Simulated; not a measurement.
# SrHgIr3: a trial structure relaxed, part 2 of 2

Where does SrHgIr3 go from the start given, BaTiO3 type (P4/mmm, No. 123)?

DFT PBE, scalar-relativistic, plane waves, PAW. The steps go on from the part before.

### Step 4. Relaxing cell and atoms

input.yaml

```yaml
crystal:
  lattice:
    - [4.9307820728, 0.0, 0.0]
    - [0.0, 4.9307820728, 0.0]
    - [0.0, 0.0, 4.9307820728]
  atoms:
    - { symbol: Sr, position: [0.5, 0.5, 0.5] }
    - { symbol: Hg, position: [0.0, 0.0, 0.0] }
    - { symbol: Ir, position: [0.5, 0.5, 0.0] }
    - { symbol: Ir, position: [0.5, 0.0, 0.5] }
    - { symbol: Ir, position: [0.0, 0.5, 0.5] }
basis:
  ecutwfc: 420
kpoints:
  mp_grid: { grid: [8, 8, 8] }
hamiltonian:
  xc: pbe
scf:
  occupations: { method: gaussian, width: 0.1 }
output:
  forces: true
  stress: true
  eigenvalues: true
relax:
  adjacent_minimum: "off"
  f_tol: 0.01
  max_steps: 80
  cell: { stress_tol: 0.05 }
```

Command:

```
$ dft run input.yaml --threads 1 --pin off --max-ram 2560MiB --backend cpu --events-out ev --progress --plain --runs-dir out
```

Output:

```text
Warning: RAYON_NUM_THREADS=1 ignored (pool sized by the plan → 1); use --threads N
Engine: dft, x86_64-unknown-linux-gnu
Pseudopotentials: kind: paw
Pseudopotential: Sr, paw, valence charge 10, recommended cutoff 420 eV (normal), Sr.paw
Pseudopotential: Hg, paw, valence charge 20, recommended cutoff 420 eV (normal), Hg.paw
Pseudopotential: Ir, paw, valence charge 17, recommended cutoff 420 eV (normal), Ir.paw
Functional definition: PBE
  parameter kappa = 0.804
  parameter beta = 0.06672455060314922
  exchange = pbe_x(kappa = kappa, mu = beta*pi^2/3)
  correlation = pbe_c(beta = beta)
Crystal: 5 atoms, lattice volume = 119.880 Å³
Basis set: ecut = 420 eV, 2325 PW (Γ), exchange–correlation on 72×72×72 points (8 copies of the dense FFT grid, shifted against one another)
Bands: 49, of which v1, the nominal top of the filled ones, is band 41 counted from 1 (40 counted from 0)
Symmetry: 48 space group operations
Space group: Pm-3m (ITA 221), of the structure as read, at distance tolerance 4.9e-5 Å
k-points: 35 of 512
Non-local potential: Sr, projectors of the file, l = 0: 3, l = 1: 2, l = 2: 2
Non-local potential: Hg, projectors of the file, l = 0: 3, l = 1: 2, l = 2: 2, l = 3: 1
Non-local potential: Ir, projectors of the file, l = 0: 3, l = 1: 2, l = 2: 2, l = 3: 1
PAW form: soft (Blöchl's): semilocal exchange-correlation on the pseudo side does not see the compensation charge
PAW one-centre angular grid: Sr, 110 points (default); XC on 64 Gauss nodes
PAW one-centre angular grid: Hg, 590 points (default); XC on 64 Gauss nodes
PAW one-centre angular grid: Ir, 590 points (default); XC on 64 Gauss nodes
Initial density: superposition of atomic densities (neutral atoms: chi_scale 0, normalization atom), corrected by the library's trained network
Initial wavefunctions: pseudopotential atomic-orbital guess
Functional: x = pbe(κ = 0.804, μ = 0.2195149727645171), c = pbe(β = 0.06672455060314922)
SCF iter   1: F=—  HF=-53150.575920 eV  |F-HF|=—  |Δ(HF+E_count)|=         —  Δρ=1.39e-2  dr2=9.60e-2  ethr=1.77e-3  ⟨swp⟩=7.0  Hψ=7148  notcnv=0  defer=2
preconditioner: auto → Kerker (q_TF=auto, 2.556 Å⁻¹)  [metal: Δε(μ)=0.015 eV  Ē_g=7.390 eV  σ=0.100 eV  W_gap=0.09  n_scr=32 (ndim 8)  ℏωp=23.3 eV  f_vac=0.003  D(μ)=9.21/eV (n_scr^D=92)]
SCF iter   2: F=—  HF=-53150.563093 eV  |F-HF|=—  |Δ(HF+E_count)|=   1.28e-2  Δρ=7.04e-3  dr2=3.27e-2  ethr=1.19e-4  ⟨swp⟩=1.1  Hψ=2011  notcnv=0  defer=6
SCF iter   3: F=—  HF=-53150.558130 eV  |F-HF|=—  |Δ(HF+E_count)|=   4.96e-3  Δρ=1.18e-3  dr2=1.80e-3  ethr=4.04e-5  ⟨swp⟩=2.0  Hψ=2294  notcnv=0  defer=6
SCF iter   4: F=—  HF=-53150.558464 eV  |F-HF|=—  |Δ(HF+E_count)|=   3.34e-4  Δρ=5.02e-4  dr2=3.69e-4  ethr=2.22e-6  ⟨swp⟩=2.2  Hψ=2141  notcnv=0  defer=6
SCF iter   5: F=—  HF=-53150.558558 eV  |F-HF|=—  |Δ(HF+E_count)|=   9.44e-5  Δρ=9.81e-5  dr2=1.48e-5  ethr=4.56e-7  ⟨swp⟩=2.0  Hψ=2251  notcnv=0  defer=6
SCF iter   6: F=—  HF=-53150.558540 eV  |F-HF|=—  |Δ(HF+E_count)|=   1.80e-5  Δρ=3.39e-5  dr2=1.99e-6  ethr=1.83e-8  ⟨swp⟩=2.0  Hψ=2134  notcnv=0  defer=6
SCF iter   7: F=—  HF=-53150.558541 eV  |F-HF|=—  |Δ(HF+E_count)|=   5.82e-7  Δρ=1.13e-5  dr2=2.19e-7  ethr=2.45e-9  ⟨swp⟩=2.0  Hψ=1990  notcnv=0  defer=6
SCF iter   8: F=-53150.558541 eV  HF=-53150.558541 eV  |F-HF|=1.24e-8  |Δ(HF+E_count)|=   4.84e-8  Δρ=4.22e-6  dr2=3.16e-8  ethr=1.23e-10  ⟨swp⟩=9.7  Hψ=6605  notcnv=0
SCF 1 converged in 8 iterations: F = -53150.558541 eV  dr2 = 3.16e-8
relax step   1: F+E_penalty+E_count = -53150.55854094 eV  Δ(F+E_penalty+E_count) = +0.000e0 eV  max|allowed force component| = 5.312e-29 eV/Å  Δτ_max = 0.0000 Å  P = +1.091 GPa  Ω = 119.880 Å³  (8 SCF iters, dr2 threshold 1.00e-7 eV, accepted)
Crystal: 5 atoms, lattice volume = 121.981 Å³
Basis set: ecut = 420 eV, 2373 PW (Γ), exchange–correlation on 72×72×72 points (8 copies of the dense FFT grid, shifted against one another)
Initial density: handed on by an earlier stage of this run
Initial wavefunctions: those handed on with the density
iter 1 solved again at ethr=1.20e-5 eV; its pass at ethr=3.10e-3 eV (dr2=9.73e-3 eV) is discarded
SCF iter   1: F=—  HF=-53150.568788 eV  |F-HF|=—  |Δ(HF+E_count)|=         —  Δρ=1.67e-3  dr2=8.77e-3  ethr=1.20e-5  ⟨swp⟩=2.0  Hψ=7034  notcnv=0
preconditioner: auto → Kerker (q_TF=auto, 2.548 Å⁻¹)  [metal: Δε(μ)=0.007 eV  Ē_g=7.349 eV  σ=0.100 eV  W_gap=0.04  n_scr=32 (ndim 8)  ℏωp=23.0 eV  f_vac=0.000  D(μ)=10.38/eV (n_scr^D=122)]
SCF iter   2: F=—  HF=-53150.567648 eV  |F-HF|=—  |Δ(HF+E_count)|=   1.14e-3  Δρ=1.05e-3  dr2=4.53e-3  ethr=1.08e-5  ⟨swp⟩=1.0  Hψ=1715  notcnv=0
SCF iter   3: F=—  HF=-53150.566473 eV  |F-HF|=—  |Δ(HF+E_count)|=   1.18e-3  Δρ=2.69e-4  dr2=2.08e-4  ethr=5.59e-6  ⟨swp⟩=2.1  Hψ=1992  notcnv=0
SCF iter   4: F=—  HF=-53150.566419 eV  |F-HF|=—  |Δ(HF+E_count)|=   5.35e-5  Δρ=7.24e-5  dr2=7.60e-6  ethr=2.57e-7  ⟨swp⟩=2.0  Hψ=2099  notcnv=0
SCF iter   5: F=—  HF=-53150.566421 eV  |F-HF|=—  |Δ(HF+E_count)|=   1.26e-6  Δρ=3.07e-5  dr2=7.70e-7  ethr=9.38e-9  ⟨swp⟩=2.2  Hψ=2560  notcnv=0
SCF iter   6: F=-53150.566421 eV  HF=-53150.566421 eV  |F-HF|=3.59e-8  |Δ(HF+E_count)|=   3.37e-7  Δρ=8.87e-6  dr2=8.59e-8  ethr=6.17e-10  ⟨swp⟩=5.8  Hψ=6314  notcnv=0
SCF 2 converged in 6 iterations: F = -53150.566421 eV  dr2 = 8.59e-8
relax step   2: F+E_penalty+E_count = -53150.56642088 eV  Δ(F+E_penalty+E_count) = -7.880e-3 eV  max|allowed force component| = 1.211e-29 eV/Å  Δτ_max = 0.0000 Å  P = +0.210 GPa  Ω = 121.981 Å³  energy of the carried Pulay correction = -5.292e-4 eV  (6 SCF iters, dr2 threshold 5.00e-7 eV, accepted)
Crystal: 5 atoms, lattice volume = 122.494 Å³
iter 1 solved again at ethr=6.18e-7 eV; its pass at ethr=3.10e-3 eV (dr2=5.00e-4 eV) is discarded
SCF iter   1: F=—  HF=-53150.566790 eV  |F-HF|=—  |Δ(HF+E_count)|=         —  Δρ=3.99e-4  dr2=5.00e-4  ethr=6.18e-7  ⟨swp⟩=2.0  Hψ=6907  notcnv=0
preconditioner: auto → Kerker (q_TF=auto, 2.547 Å⁻¹)  [metal: Δε(μ)=0.015 eV  Ē_g=7.314 eV  σ=0.100 eV  W_gap=0.09  n_scr=32 (ndim 8)  ℏωp=23.0 eV  f_vac=0.000  D(μ)=10.26/eV (n_scr^D=122)]
SCF iter   2: F=—  HF=-53150.566720 eV  |F-HF|=—  |Δ(HF+E_count)|=   7.00e-5  Δρ=2.47e-4  dr2=2.54e-4  ethr=6.18e-7  ⟨swp⟩=1.0  Hψ=1718  notcnv=0
SCF iter   3: F=—  HF=-53150.566657 eV  |F-HF|=—  |Δ(HF+E_count)|=   6.26e-5  Δρ=6.09e-5  dr2=1.46e-5  ethr=3.13e-7  ⟨swp⟩=1.9  Hψ=1914  notcnv=0
SCF iter   4: F=—  HF=-53150.566644 eV  |F-HF|=—  |Δ(HF+E_count)|=   1.27e-5  Δρ=2.12e-5  dr2=5.80e-7  ethr=1.81e-8  ⟨swp⟩=2.0  Hψ=2036  notcnv=0
iter 5 did not close the SCF: its close was put off for the readings that it lacked (scf_convergence_deferred on its scf_iter line)
SCF iter   5: F=-53150.566644 eV  HF=-53150.566644 eV  |F-HF|=2.37e-8  |Δ(HF+E_count)|=   4.65e-8  Δρ=6.70e-6  dr2=4.32e-8  ethr=7.16e-10  ⟨swp⟩=2.0  Hψ=2750  notcnv=0
SCF iter   6: F=-53150.566644 eV  HF=-53150.566644 eV  |F-HF|=2.20e-9  |Δ(HF+E_count)|=   3.09e-8  Δρ=2.25e-6  dr2=5.19e-9  ethr=5.34e-11  ⟨swp⟩=2.6  Hψ=5374  notcnv=0
SCF 3 converged in 6 iterations: F = -53150.566644 eV  dr2 = 5.19e-9
relax step   3: F+E_penalty+E_count = -53150.56664441 eV  Δ(F+E_penalty+E_count) = -2.235e-4 eV  max|allowed force component| = 2.526e-29 eV/Å  Δτ_max = 0.0000 Å  P = +0.011 GPa  Ω = 122.494 Å³  energy of the carried Pulay correction = -6.568e-4 eV  (6 SCF iters, dr2 threshold 1.10e-7 eV, accepted)
Initial wavefunctions: pseudopotential atomic-orbital guess (no wavefunctions were taken with the density)
iter 1 solved again at ethr=4.65e-7 eV; its pass at ethr=3.10e-3 eV (dr2=3.77e-4 eV) is discarded
SCF iter   1: F=—  HF=-53150.566975 eV  |F-HF|=—  |Δ(HF+E_count)|=         —  Δρ=1.76e-4  dr2=1.17e-6  ethr=4.65e-7  ⟨swp⟩=3.6  Hψ=11615  notcnv=0
preconditioner: auto → Kerker (q_TF=auto, 2.547 Å⁻¹)  [metal: Δε(μ)=0.015 eV  Ē_g=7.311 eV  σ=0.100 eV  W_gap=0.08  n_scr=32 (ndim 8)  ℏωp=23.0 eV  f_vac=0.000  D(μ)=10.19/eV (n_scr^D=122)]
SCF iter   2: F=—  HF=-53150.567182 eV  |F-HF|=—  |Δ(HF+E_count)|=   2.06e-4  Δρ=8.94e-5  dr2=3.07e-7  ethr=1.44e-9  ⟨swp⟩=2.2  Hψ=2937  notcnv=0
SCF iter   3: F=—  HF=-53150.567258 eV  |F-HF|=—  |Δ(HF+E_count)|=   7.68e-5  Δρ=4.21e-6  dr2=7.83e-9  ethr=3.79e-10  ⟨swp⟩=2.0  Hψ=2764  notcnv=0
SCF iter   4: F=—  HF=-53150.567258 eV  |F-HF|=—  |Δ(HF+E_count)|=   4.68e-8  Δρ=1.02e-6  dr2=6.99e-10  ethr=9.66e-12  ⟨swp⟩=1.8  Hψ=2627  notcnv=0
SCF iter   5: F=—  HF=-53150.567258 eV  |F-HF|=—  |Δ(HF+E_count)|=  6.62e-10  Δρ=2.57e-7  dr2=1.18e-10  ethr=1.00e-12  ⟨swp⟩=2.3  Hψ=2361  notcnv=0
SCF iter   6: F=-53150.567258 eV  HF=-53150.567258 eV  |F-HF|=1.46e-11  |Δ(HF+E_count)|=  5.09e-11  Δρ=9.90e-8  dr2=1.84e-11  ethr=1.00e-12  ⟨swp⟩=5.1  Hψ=5837  notcnv=0
SCF 4 converged in 6 iterations: F = -53150.567258 eV  dr2 = 1.84e-11
relax step   4: F+E_penalty+E_count = -53150.56725841 eV  Δ(F+E_penalty+E_count) = -6.140e-4 eV  max|allowed force component| = 1.452e-29 eV/Å  Δτ_max = 0.0000 Å  P = +0.003 GPa  Ω = 122.494 Å³  stress off target by 3.41e-3 GPa  SCF on the basis re-selected at this cell (its energy is not comparable with the rows above)  (6 SCF iters)
basis re-selected at this cell: Δ(F+E_penalty+E_count) = -6.140e-4 eV, ΔP = -0.007 GPa vs the last step (what re-selecting the basis moved, of the pressure what is left beyond the Pulay correction that the steps carried, after the strain that the cell walked since its last selection, with what the two solves' SCF thresholds leave and, on support functions, any second-order correction that the steps lacked; it is no measure of the basis error at this ecutwfc). This SCF's stress stands 3.41e-3 GPa from its target on what of the cell is left free (relax.cell.stress_tol is 5.00e-2 GPa) and its largest allowed force component is 1.45e-29 eV/Å (relax.f_tol is 1.00e-2 eV/Å): within both
SCF converged after 6 iterations
Free energy (F): -53150.567258 eV
Harris-Foulkes:  -53150.567258 eV  (|F-HF|=1.46e-11)
Internal energy: -53150.516324 eV  (E = F + TS)
E sigma→0 (E₀):  -53150.541791 eV
Entropy (-TS):   -0.050934 eV (-10.187 meV/atom)
Fermi energy:    11.993256 eV
--- Per-component energies (eV) ---
  E_band       = -1304.045402
  E_kinetic    = 2731.724766
  E_local      = -8887.775484  (includes V_loc(G=0)·N_el)
  E_nonlocal   = 503.454502
  E_hartree    = 3422.592466
  E_xc         = -1190.078318
  E_vxc        = -1314.106728  (∫ρ·V_xc dr)
  E_paw        = -40313.568445  (= ΣΔE_a)
  E_vpaw       = -1182.528622  (= ΣTr[D̂ρ^β])
  E_aug_tail   = 0.001147  (compensation charges beyond the density's cutoff)
  E_ewald      = -9416.866958
  E_smearing   = -0.050934  (= −TS)
  E_closure    = 0.000000  (closes the sum)
  Σ components = -53150.567258   (vs F -53150.567258, Δ=0.00e0)
--- Forces (eV/Å), atoms counted from 1 ---
  atom   1  Sr     0.00000000     0.00000000     0.00000000
  atom   2  Hg     0.00000000    -0.00000000     0.00000000
  atom   3  Ir     0.00000000    -0.00000000     0.00000000
  atom   4  Ir     0.00000000     0.00000000    -0.00000000
  atom   5  Ir     0.00000000    -0.00000000    -0.00000000
  max |Σ_I F_I| component: 3.52e-29 eV/Å
--- Stress (GPa, compression-positive) ---
        0.003410       0.000000      -0.000000
        0.000000       0.003410       0.000000
       -0.000000       0.000000       0.003410
  P = ⅓ Tr σ = 0.0034 GPa (0.034 kbar)
--- Band table (eV; the first three rows and the last of 35) ---
  k-point 0: bands = ["-102.0840", "-78.6921", "-78.6907", "-78.6907", "-50.5362", "-50.5362", "-50.5362", "-35.8952", "-35.8952", "-35.8952", "-35.5611", "-35.5611", "-35.5611", "-35.5583", "-35.5583", "-35.5583", "-21.3884", "-3.7024", "-3.7024", "-3.7024", "5.9958", "5.9958", "6.0398", "6.0398", "6.0398", "6.3125", "8.8746", "8.8746", "8.8746", "9.2187", "9.2187", "10.1878", "10.3722", "10.3722", "11.5377", "11.5377", "11.5377", "12.0341", "12.0341", "12.0341", "12.2996", "13.6373", "13.9723", "13.9723", "14.1067", "14.1067", "14.1067", "19.5097", "19.5097"]
  k-point 1: bands = ["-102.0840", "-78.6920", "-78.6908", "-78.6907", "-50.5362", "-50.5362", "-50.5362", "-35.8958", "-35.8952", "-35.8952", "-35.5612", "-35.5610", "-35.5610", "-35.5584", "-35.5584", "-35.5583", "-21.3802", "-3.7875", "-3.7064", "-3.7064", "6.0037", "6.0101", "6.0434", "6.0465", "6.0465", "6.4328", "8.8774", "8.9533", "8.9533", "9.2352", "9.4070", "10.2462", "10.3285", "10.4216", "11.4587", "11.4587", "11.5194", "11.8905", "11.8905", "12.0342", "12.2373", "12.6223", "13.7819", "13.9133", "14.3774", "14.3774", "15.5082", "19.2572", "19.2572"]
  k-point 2: bands = ["-102.0840", "-78.6919", "-78.6909", "-78.6907", "-50.5362", "-50.5362", "-50.5362", "-35.8972", "-35.8950", "-35.8950", "-35.5615", "-35.5608", "-35.5608", "-35.5588", "-35.5588", "-35.5583", "-21.3601", "-3.9853", "-3.7160", "-3.7160", "6.0228", "6.0421", "6.0522", "6.0627", "6.0627", "6.7781", "8.8843", "9.1688", "9.1688", "9.2737", "9.5160", "10.1666", "10.5734", "10.6181", "11.2546", "11.2546", "11.4752", "11.6079", "11.6079", "11.8534", "12.0345", "12.0457", "13.7512", "13.7802", "15.0247", "15.0247", "17.0403", "18.6493", "18.6493"]
  k-point 34: bands = ["-102.0840", "-78.6911", "-78.6911", "-78.6911", "-50.5362", "-50.5362", "-50.5362", "-35.9450", "-35.8760", "-35.8760", "-35.5717", "-35.5717", "-35.5717", "-35.5486", "-35.5486", "-35.5486", "-21.2179", "-4.2974", "-4.2974", "-4.2974", "5.9821", "5.9821", "5.9821", "6.1509", "6.1509", "8.1866", "10.0653", "10.0653", "10.0653", "10.5034", "10.5034", "10.5034", "11.7734", "11.7734", "11.7881", "11.7881", "11.7881", "12.0662", "12.0662", "12.0662", "12.0741", "12.0741", "12.0741", "12.9076", "14.0473", "14.0473", "14.0473", "14.6954", "17.0638"]
--- Relaxed structure (3 steps of the walk, 3 accepted, 1 SCFs on fresh bases) ---
  F+E_penalty+E_count = -53150.56725841 eV   max|allowed force component| = 1.452e-29 eV/Å   (the final SCF, on the basis selected at the relaxed cell)
  cell:  # Å, volume = 122.4936 Å³
    - [4.966355477920002, -2.567906592516314e-34, -6.419766481290785e-35]
    - [-2.567906592516314e-34, 4.966355477920002, -9.62964972193618e-35]
    - [-6.419766481290785e-35, -9.62964972193618e-35, 4.966355477920002]
  atoms:
    - { symbol: Sr, position: [0.5, 0.5, 0.5] }
    - { symbol: Hg, position: [-2.6690535278831364e-35, -1.4647244970111534e-36, 9.764829980013179e-37] }
    - { symbol: Ir, position: [0.5, 0.5, -1.4647244970049342e-36] }
    - { symbol: Ir, position: [0.5, -5.492716863823325e-37, 0.5] }
    - { symbol: Ir, position: [2.6039546613857904e-36, 0.5, 0.5] }
```

Run time: 21 s. Hardware: 1 thread of Intel Xeon 6975P-C (Granite Rapids), shared host; peak memory 0.55 GiB.

Relaxation path:

```csv
step,E - E(step 1) (eV/cell),largest force component (eV/Å),pressure (GPa),volume (Å³)
1,0.0000,0.0000,1.09,119.88
2,-0.0079,0.0000,0.21,121.98
3,-0.0081,0.0000,0.01,122.49
4,-0.0087,0.0000,0.00,122.49
```

Step 1 is the start. Step 4 repeats the geometry before it on a plane-wave basis chosen anew for that cell, so its energy need not be comparable with the rows above.

|  | before | after | change |
| --- | --- | --- | --- |
| a (Å) | 4.931 | 4.966 | +0.7 % |
| b (Å) | 4.931 | 4.966 | +0.7 % |
| c (Å) | 4.931 | 4.966 | +0.7 % |
| volume (Å³/atom) | 23.98 | 24.50 | +2.2 % |
| shortest distance (Å) | 2.465 | 2.483 | +0.7 % |
| space group (0.01 Å) | Pm-3m | Pm-3m | same |

Forces and stress were held to the start's 48 operations: a distortion of lower symmetry was not tested.

### Step 5. Results

This closing draws on all 2 parts. Changes of volume or cell count from the first structure of part 1.

Formation energies count from the elements, computed with the same settings in runs not shown here.

```
                          quantity                                                                      value
                              cell  a = 4.966 Å, b = 4.966 Å, c = 4.966 Å, α = 90.00°, β = 90.00°, γ = 90.00°
                       space group                                                            Pm-3m (No. 221)
                            volume                                                              24.50 Å³/atom
                   gap on the mesh                                                               none (metal)
formation energy from the elements                                                             +2.612 eV/atom
```

In words: The structure ended in another space group than at the start: P4/mmm to Pm-3m. The formation energy of +2.61 eV/atom is positive, so the elements lie lower than this structure; another structure of the compound can lie lower. Spin-orbit coupling is left out for Hg, Ir.
